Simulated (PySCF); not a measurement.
# C₄H₇FSi: core binding energies at several levels of theory, part 3 of 4

PySCF 2.14.0. Atoms count from 0.

### 6 X-ray photoelectron lines: HF, X2C

Job settings and geometry (Å):

```
{"job": {"kind": "xps", "xc": "HF"}, "charge": 0, "multiplicity": 1}
F      2.699029    -0.160189    -1.281244
C      1.811456     0.711286    -0.799203
C      0.651605     0.327603    -0.278149
C      0.090486    -1.079849    -0.122975
C     -1.289005    -0.774640     0.539071
Si    -0.874535     1.083377     0.497480
H      2.158346     1.745828    -0.886723
H     -0.006251    -1.596121    -1.093204
H      0.734196    -1.716913     0.507007
H     -2.150525    -1.081169    -0.071512
H     -1.409212    -1.214741     1.539392
H     -0.692578     1.776091     1.811996
H     -1.721043     1.961738    -0.369829
```

Level: delta-SCF UKS HF, pcX-2 on the ionised atom, pcseg-1 elsewhere, spin-free X2C.

What it wrote:

```text
ground state, core basis on atom 0 (F), 154 functions
  cycle   1  E = -544.44081104  |g| = 5.69e-01
  cycle   2  E = -544.51968361  |g| = 2.90e-01
  cycle   3  E = -544.53406009  |g| = 7.38e-02
  cycle   4  E = -544.53566727  |g| = 1.55e-02
  cycle   5  E = -544.53575285  |g| = 4.37e-03
  cycle   6  E = -544.53576302  |g| = 1.42e-03
  cycle   7  E = -544.53576467  |g| = 6.86e-04
  cycle   8  E = -544.53576490  |g| = 1.99e-04
  E(ground) = -544.53576490 Eh
hole in F 1s of atom 0
  cycle   1  E = -518.20489793  |g| = 2.56e+00
  cycle   2  E = -518.87122117  |g| = 1.18e+00
  cycle   3  E = -519.10648288  |g| = 9.63e-02
  cycle   4  E = -519.10978385  |g| = 3.76e-02
  cycle   5  E = -519.11049455  |g| = 1.33e-02
  cycle   6  E = -519.11072233  |g| = 4.81e-03
  cycle   7  E = -519.11074822  |g| = 1.64e-03
  cycle   8  E = -519.11075319  |g| = 1.08e-03
  cycle   9  E = -519.11075718  |g| = 9.75e-04
  cycle  10  E = -519.11076169  |g| = 9.34e-04
  cycle  11  E = -519.11077206  |g| = 8.49e-04
  cycle  12  E = -519.11080314  |g| = 5.09e-04
  cycle  13  E = -519.11081438  |g| = 2.42e-04
  E(ion) = -519.11081438 Eh   <S^2> = 0.7716   hole on atom = 1.000   binding energy = 691.848 eV
ground state, core basis on atom 1 (C), 154 functions
  cycle   1  E = -544.48592116  |g| = 5.87e-02
  cycle   2  E = -544.48626239  |g| = 3.51e-02
  cycle   3  E = -544.48645043  |g| = 3.11e-03
  cycle   4  E = -544.48645384  |g| = 7.46e-04
  cycle   5  E = -544.48645416  |g| = 3.58e-04
  E(ground) = -544.48645416 Eh
hole in C 1s of atom 1
  cycle   1  E = -533.15694730  |g| = 1.49e+00
  cycle   2  E = -533.45382078  |g| = 9.28e-01
  cycle   3  E = -533.72734555  |g| = 1.48e-01
  cycle   4  E = -533.73836055  |g| = 4.85e-02
  cycle   5  E = -533.74026227  |g| = 2.52e-02
  cycle   6  E = -533.74184064  |g| = 1.60e-02
  cycle   7  E = -533.74277587  |g| = 1.21e-02
  cycle   8  E = -533.74354656  |g| = 9.34e-03
  cycle   9  E = -533.74411446  |g| = 4.26e-03
  cycle  10  E = -533.74425743  |g| = 1.68e-03
  cycle  11  E = -533.74426693  |g| = 8.54e-04
  cycle  12  E = -533.74426914  |g| = 4.42e-04
  E(ion) = -533.74426914 Eh   <S^2> = 0.9339   hole on atom = 1.000   binding energy = 292.310 eV
ground state, core basis on atom 2 (C), 154 functions
  cycle   1  E = -544.48577984  |g| = 3.19e-02
  cycle   2  E = -544.48591863  |g| = 9.05e-03
  cycle   3  E = -544.48593469  |g| = 4.85e-03
  cycle   4  E = -544.48594051  |g| = 5.55e-04
  cycle   5  E = -544.48594069  |g| = 1.75e-04
  E(ground) = -544.48594069 Eh
hole in C 1s of atom 2
  cycle   1  E = -533.26130315  |g| = 1.51e+00
  cycle   2  E = -533.54094672  |g| = 9.38e-01
  cycle   3  E = -533.83503272  |g| = 1.43e-01
  cycle   4  E = -533.84442937  |g| = 4.01e-02
  cycle   5  E = -533.84565862  |g| = 2.17e-02
  cycle   6  E = -533.84681319  |g| = 1.58e-02
  cycle   7  E = -533.84770418  |g| = 1.25e-02
  cycle   8  E = -533.84867018  |g| = 9.62e-03
  cycle   9  E = -533.84940813  |g| = 5.09e-03
  cycle  10  E = -533.84960344  |g| = 2.12e-03
  cycle  11  E = -533.84962167  |g| = 5.82e-04
  cycle  12  E = -533.84962268  |g| = 2.27e-04
  E(ion) = -533.84962268 Eh   <S^2> = 0.9456   hole on atom = 1.000   binding energy = 289.429 eV
ground state, core basis on atom 3 (C), 154 functions
  cycle   1  E = -544.48331088  |g| = 3.00e-02
  cycle   2  E = -544.48343948  |g| = 6.75e-03
  cycle   3  E = -544.48345078  |g| = 2.98e-03
  cycle   4  E = -544.48345307  |g| = 4.98e-04
  E(ground) = -544.48345307 Eh
hole in C 1s of atom 3
  cycle   1  E = -533.23795410  |g| = 1.50e+00
  cycle   2  E = -533.56212801  |g| = 8.34e-01
  cycle   3  E = -533.79586157  |g| = 1.24e-01
  cycle   4  E = -533.80260520  |g| = 3.02e-02
  cycle   5  E = -533.80330538  |g| = 1.73e-02
  cycle   6  E = -533.80381324  |g| = 1.03e-02
  cycle   7  E = -533.80410510  |g| = 4.05e-03
  cycle   8  E = -533.80415011  |g| = 2.01e-03
  cycle   9  E = -533.80416283  |g| = 1.64e-03
  cycle  10  E = -533.80417164  |g| = 1.55e-03
  cycle  11  E = -533.80418846  |g| = 1.44e-03
  cycle  12  E = -533.80423124  |g| = 1.16e-03
  cycle  13  E = -533.80428381  |g| = 6.67e-04
  cycle  14  E = -533.80429308  |g| = 2.93e-04
  E(ion) = -533.80429308 Eh   <S^2> = 0.8126   hole on atom = 1.000   binding energy = 290.595 eV
ground state, core basis on atom 4 (C), 154 functions
  cycle   1  E = -544.48321829  |g| = 2.71e-02
  cycle   2  E = -544.48329828  |g| = 5.11e-03
  cycle   3  E = -544.48330403  |g| = 2.53e-03
  cycle   4  E = -544.48330571  |g| = 4.78e-04
  E(ground) = -544.48330571 Eh
hole in C 1s of atom 4
  cycle   1  E = -533.26211770  |g| = 1.50e+00
  cycle   2  E = -533.60453665  |g| = 8.17e-01
  cycle   3  E = -533.82796921  |g| = 1.08e-01
  cycle   4  E = -533.83316419  |g| = 2.29e-02
  cycle   5  E = -533.83378001  |g| = 1.46e-02
  cycle   6  E = -533.83418088  |g| = 8.22e-03
  cycle   7  E = -533.83434547  |g| = 3.06e-03
  cycle   8  E = -533.83436341  |g| = 1.09e-03
  cycle   9  E = -533.83436560  |g| = 3.74e-04
  E(ion) = -533.83436560 Eh   <S^2> = 0.7893   hole on atom = 1.000   binding energy = 289.772 eV
ground state, core basis on atom 5 (Si), 165 functions
  cycle   1  E = -544.54982451  |g| = 7.33e-02
  cycle   2  E = -544.55004632  |g| = 8.38e-03
  cycle   3  E = -544.55006121  |g| = 3.17e-03
  cycle   4  E = -544.55006410  |g| = 7.57e-04
  cycle   5  E = -544.55006441  |g| = 1.99e-04
  E(ground) = -544.55006441 Eh
hole in Si 1s of atom 5
  cycle   1  E = -475.60525551  |g| = 4.32e+00
  cycle   2  E = -476.54421638  |g| = 1.02e+00
  cycle   3  E = -476.65732756  |g| = 1.10e-01
  cycle   4  E = -476.66164658  |g| = 3.55e-02
  cycle   5  E = -476.66226011  |g| = 8.10e-03
  cycle   6  E = -476.66232762  |g| = 4.07e-03
  cycle   7  E = -476.66235314  |g| = 2.08e-03
  cycle   8  E = -476.66236520  |g| = 1.23e-03
  cycle   9  E = -476.66237067  |g| = 7.59e-04
  cycle  10  E = -476.66237334  |g| = 5.48e-04
  cycle  11  E = -476.66237447  |g| = 4.93e-04
  E(ion) = -476.66237447 Eh   <S^2> = 0.7557   hole on atom = 1.000   binding energy = 1847.318 eV
hole in Si 2p of atom 5
  cycle   1  E = -540.31728617  |g| = 1.21e+00
  cycle   2  E = -540.60073293  |g| = 4.26e-01
  cycle   3  E = -540.64138869  |g| = 5.04e-02
  cycle   4  E = -540.64261959  |g| = 2.34e-02
  cycle   5  E = -540.64295334  |g| = 7.18e-03
  cycle   6  E = -540.64303152  |g| = 4.03e-03
  cycle   7  E = -540.64306481  |g| = 2.02e-03
  cycle   8  E = -540.64307684  |g| = 1.18e-03
  cycle   9  E = -540.64308200  |g| = 7.97e-04
  cycle  10  E = -540.64308473  |g| = 6.81e-04
  cycle  11  E = -540.64308669  |g| = 6.35e-04
  cycle  12  E = -540.64309135  |g| = 5.67e-04
  cycle  13  E = -540.64310027  |g| = 4.35e-04
  E(ion) = -540.64310027 Eh   <S^2> = 0.7611   hole on atom = 1.002   binding energy = 106.314 eV
  2p3/2 = 106.108 eV   2p1/2 = 106.702 eV
```

Wall time 40 s (1 thread of Arm Neoverse V1, shared host); peak memory 0.59 GiB.

The holes in one table. −ε is the ground-state orbital energy:

```
       hole  stands for                                       environment  ΔSCF (eV; 2p as the shell's mean)  −ε (eV)   ⟨S²⟩
  F1s on F0          F0                                  vinylic fluorine                             691.85    716.5  0.772
  C1s on C1          C1                             alkene CH bonded to F                  292.31 (doubtful)    308.3  0.934
  C1s on C2          C2                   fully substituted alkene carbon                  289.43 (doubtful)    305.4  0.946
  C1s on C3          C3                                   allylic sp3 CH2                             290.59    306.0  0.813
  C1s on C4          C4                              sp3 CH2 bonded to Si                             289.77    305.3  0.789
Si1s on Si5         Si5  silicon bonded to 2 C, 2 H, in a 4-membered ring                            1847.32   1876.1  0.756
Si2p on Si5         Si5  silicon bonded to 2 C, 2 H, in a 4-membered ring                             106.31    115.2  0.761
```

Doubtful: the ion did not converge, its hole moved, or its ⟨S²⟩ is well above 0.75.

With the spin-orbit splitting: Si5 2p3/2 106.11, 2p1/2 106.70 eV. The table gives each 2p level as the mean over the whole 2p shell (two parts 2p3/2, one part 2p1/2), which differs a little from the single hole in the log.

### 7 Core holes by ΔSCF: SCAN, X2C

Same as in step 6 but for these lines:

```diff
@@ -1,2 +1,2 @@
-{"job": {"kind": "xps", "xc": "HF"}, "charge": 0, "multiplicity": 1}
+{"job": {"kind": "xps", "basis": "pcX-1"}, "charge": 0, "multiplicity": 1}
 F      2.699029    -0.160189    -1.281244
```

Level: delta-SCF UKS SCAN, pcX-1 on the ionised atom, pcseg-1 elsewhere, spin-free X2C.

What it wrote:

```text
ground state, core basis on atom 0 (F), 133 functions
  cycle   1  E = -546.35358531  |g| = 6.47e-01
  cycle   2  E = -546.19455192  |g| = 1.04e+00
  cycle   3  E = -546.43365570  |g| = 1.67e-01
  cycle   4  E = -546.44006002  |g| = 7.98e-02
  cycle   5  E = -546.44154766  |g| = 2.12e-02
  cycle   6  E = -546.44162403  |g| = 8.03e-03
  cycle   7  E = -546.44164034  |g| = 9.18e-04
  cycle   8  E = -546.44164098  |g| = 6.99e-04
  cycle   9  E = -546.44164210  |g| = 1.13e-04
  E(ground) = -546.47941242 Eh
hole in F 1s of atom 0
  cycle   1  E = -520.08243736  |g| = 2.57e+00
  cycle   2  E = -518.93606781  |g| = 2.51e+00
  cycle   3  E = -520.26202600  |g| = 1.03e+00
  cycle   4  E = -520.77910566  |g| = 6.05e-01
  cycle   5  E = -520.96712399  |g| = 1.05e-01
  cycle   6  E = -520.97088553  |g| = 7.25e-02
  cycle   7  E = -520.97377321  |g| = 1.02e-02
  cycle   8  E = -520.97381305  |g| = 5.47e-03
  cycle   9  E = -520.97383129  |g| = 1.22e-03
  cycle  10  E = -520.97383392  |g| = 6.54e-04
  cycle  11  E = -520.97383376  |g| = 5.05e-04
  cycle  12  E = -520.97383648  |g| = 3.28e-04
  E(ion) = -521.01687532 Eh   <S^2> = 0.7573   hole on atom = 1.000   binding energy = 692.871 eV
ground state, core basis on atom 1 (C), 133 functions
  cycle   1  E = -546.44493379  |g| = 3.49e-02
  cycle   2  E = -546.44441008  |g| = 5.49e-02
  cycle   3  E = -546.44508175  |g| = 1.51e-02
  cycle   4  E = -546.44514376  |g| = 4.83e-03
  cycle   5  E = -546.44514990  |g| = 8.03e-04
  cycle   6  E = -546.44514963  |g| = 1.39e-04
  E(ground) = -546.48076837 Eh
hole in C 1s of atom 1
  cycle   1  E = -535.11959894  |g| = 1.50e+00
  cycle   2  E = -530.95554144  |g| = 2.84e+00
  cycle   3  E = -534.85668625  |g| = 1.31e+00
  cycle   4  E = -535.57405727  |g| = 5.56e-01
  cycle   5  E = -535.66520759  |g| = 2.57e-01
  cycle   6  E = -535.69120339  |g| = 1.20e-01
  cycle   7  E = -535.69814817  |g| = 2.03e-02
  cycle   8  E = -535.69837362  |g| = 8.83e-03
  cycle   9  E = -535.69843468  |g| = 4.00e-03
  cycle  10  E = -535.69846210  |g| = 2.28e-03
  cycle  11  E = -535.69847206  |g| = 1.17e-03
  cycle  12  E = -535.69847680  |g| = 4.47e-04
  E(ion) = -535.73418295 Eh   <S^2> = 0.7952   hole on atom = 1.000   binding energy = 292.429 eV
ground state, core basis on atom 2 (C), 133 functions
  cycle   1  E = -546.44451720  |g| = 5.41e-02
  cycle   2  E = -546.44196370  |g| = 1.10e-01
  cycle   3  E = -546.44512038  |g| = 1.46e-02
  cycle   4  E = -546.44517055  |g| = 6.26e-03
  cycle   5  E = -546.44517848  |g| = 1.61e-03
  cycle   6  E = -546.44517530  |g| = 4.20e-04
  E(ground) = -546.48156103 Eh
hole in C 1s of atom 2
  cycle   1  E = -535.20813473  |g| = 1.52e+00
  cycle   2  E = -534.11396027  |g| = 2.08e+00
  cycle   3  E = -535.63847503  |g| = 6.16e-01
  cycle   4  E = -535.74111485  |g| = 3.74e-01
  cycle   5  E = -535.78984487  |g| = 9.79e-02
  cycle   6  E = -535.79296308  |g| = 3.76e-02
  cycle   7  E = -535.79370076  |g| = 9.08e-03
  cycle   8  E = -535.79378779  |g| = 5.68e-03
  cycle   9  E = -535.79382883  |g| = 3.13e-03
  cycle  10  E = -535.79385521  |g| = 1.40e-03
  cycle  11  E = -535.79385853  |g| = 7.72e-04
  cycle  12  E = -535.79385843  |g| = 2.27e-04
  E(ion) = -535.82962668 Eh   <S^2> = 0.8004   hole on atom = 1.000   binding energy = 289.854 eV
ground state, core basis on atom 3 (C), 133 functions
  cycle   1  E = -546.44435299  |g| = 4.41e-02
  cycle   2  E = -546.44343035  |g| = 7.24e-02
  cycle   3  E = -546.44471958  |g| = 1.67e-02
  cycle   4  E = -546.44478630  |g| = 5.30e-03
  cycle   5  E = -546.44479237  |g| = 5.72e-04
  cycle   6  E = -546.44479228  |g| = 2.29e-04
  E(ground) = -546.48025214 Eh
hole in C 1s of atom 3
  cycle   1  E = -535.18779833  |g| = 1.51e+00
  cycle   2  E = -534.30454277  |g| = 1.94e+00
  cycle   3  E = -535.65417962  |g| = 4.67e-01
  cycle   4  E = -535.68671178  |g| = 3.65e-01
  cycle   5  E = -535.75622950  |g| = 7.25e-02
  cycle   6  E = -535.75799547  |g| = 3.58e-02
  cycle   7  E = -535.75852679  |g| = 7.71e-03
  cycle   8  E = -535.75855260  |g| = 3.47e-03
  cycle   9  E = -535.75856511  |g| = 1.47e-03
  cycle  10  E = -535.75856845  |g| = 7.25e-04
  cycle  11  E = -535.75856906  |g| = 3.98e-04
  E(ion) = -535.79332104 Eh   <S^2> = 0.7706   hole on atom = 1.000   binding energy = 290.806 eV
ground state, core basis on atom 4 (C), 133 functions
  cycle   1  E = -546.44379355  |g| = 4.43e-02
  cycle   2  E = -546.44334168  |g| = 5.96e-02
  cycle   3  E = -546.44421994  |g| = 7.68e-03
  cycle   4  E = -546.44422180  |g| = 7.60e-03
  cycle   5  E = -546.44423685  |g| = 1.18e-03
  cycle   6  E = -546.44423370  |g| = 3.10e-04
  E(ground) = -546.47997708 Eh
hole in C 1s of atom 4
  cycle   1  E = -535.20857811  |g| = 1.51e+00
  cycle   2  E = -534.47677165  |g| = 1.84e+00
  cycle   3  E = -535.72223668  |g| = 3.75e-01
  cycle   4  E = -535.75054136  |g| = 2.50e-01
  cycle   5  E = -535.78224483  |g| = 7.93e-02
  cycle   6  E = -535.78516098  |g| = 2.35e-02
  cycle   7  E = -535.78544029  |g| = 6.30e-03
  cycle   8  E = -535.78545528  |g| = 3.58e-03
  cycle   9  E = -535.78546135  |g| = 1.07e-03
  cycle  10  E = -535.78546172  |g| = 3.90e-04
  E(ion) = -535.82056043 Eh   <S^2> = 0.7683   hole on atom = 1.000   binding energy = 290.058 eV
ground state, core basis on atom 5 (Si), 145 functions
  cycle   1  E = -546.54225868  |g| = 1.83e-01
  cycle   2  E = -546.54186622  |g| = 5.79e-02
  cycle   3  E = -546.54132548  |g| = 6.94e-02
  cycle   4  E = -546.54260586  |g| = 1.72e-02
  cycle   5  E = -546.54267065  |g| = 6.67e-03
  cycle   6  E = -546.54268050  |g| = 4.37e-04
  E(ground) = -546.53635220 Eh
hole in Si 1s of atom 5
  cycle   1  E = -477.61641199  |g| = 4.35e+00
  cycle   2  E = -477.59456984  |g| = 2.16e+00
  cycle   3  E = -478.04537812  |g| = 1.03e+00
  cycle   4  E = -478.56445744  |g| = 4.73e-01
  cycle   5  E = -478.64724705  |g| = 2.40e-01
  cycle   6  E = -478.67559736  |g| = 5.93e-02
  cycle   7  E = -478.67743121  |g| = 1.94e-02
  cycle   8  E = -478.67765380  |g| = 3.50e-03
  cycle   9  E = -478.67765558  |g| = 2.69e-03
  cycle  10  E = -478.67765969  |g| = 5.09e-04
  cycle  11  E = -478.67765920  |g| = 3.05e-04
  E(ion) = -478.68008572 Eh   <S^2> = 0.7525   hole on atom = 1.000   binding energy = 1846.463 eV
hole in Si 2p of atom 5
  cycle   1  E = -542.27350117  |g| = 1.23e+00
  cycle   2  E = -542.02005290  |g| = 1.17e+00
  cycle   3  E = -542.47983139  |g| = 4.56e-01
  cycle   4  E = -542.58506631  |g| = 1.72e-01
  cycle   5  E = -542.59509245  |g| = 8.93e-02
  cycle   6  E = -542.59936271  |g| = 2.24e-02
  cycle   7  E = -542.59965436  |g| = 2.88e-03
  cycle   8  E = -542.59965753  |g| = 1.32e-03
  cycle   9  E = -542.59965768  |g| = 4.76e-04
  E(ion) = -542.60553940 Eh   <S^2> = 0.7519   hole on atom = 1.002   binding energy = 106.963 eV
  2p3/2 = 106.770 eV   2p1/2 = 107.391 eV
```

Wall time 45 s (1 thread of Arm Neoverse V1, shared host); peak memory 0.51 GiB.

The holes in one table. −ε is the ground-state orbital energy:

```
       hole  stands for                                       environment  ΔSCF (eV; 2p as the shell's mean)  −ε (eV)   ⟨S²⟩
  F1s on F0          F0                                  vinylic fluorine                             692.87    666.8  0.757
  C1s on C1          C1                             alkene CH bonded to F                             292.43    275.8  0.795
  C1s on C2          C2                   fully substituted alkene carbon                             289.85    273.4  0.800
  C1s on C3          C3                                   allylic sp3 CH2                             290.81    273.9  0.771
  C1s on C4          C4                              sp3 CH2 bonded to Si                             290.06    273.4  0.768
Si1s on Si5         Si5  silicon bonded to 2 C, 2 H, in a 4-membered ring                            1846.46   1793.4  0.752
Si2p on Si5         Si5  silicon bonded to 2 C, 2 H, in a 4-membered ring                             106.98     96.3  0.752
```

With the spin-orbit splitting: Si5 2p3/2 106.77, 2p1/2 107.39 eV. The table gives each 2p level as the mean over the whole 2p shell (two parts 2p3/2, one part 2p1/2), which differs a little from the single hole in the log.

[end of part 3 of 4]
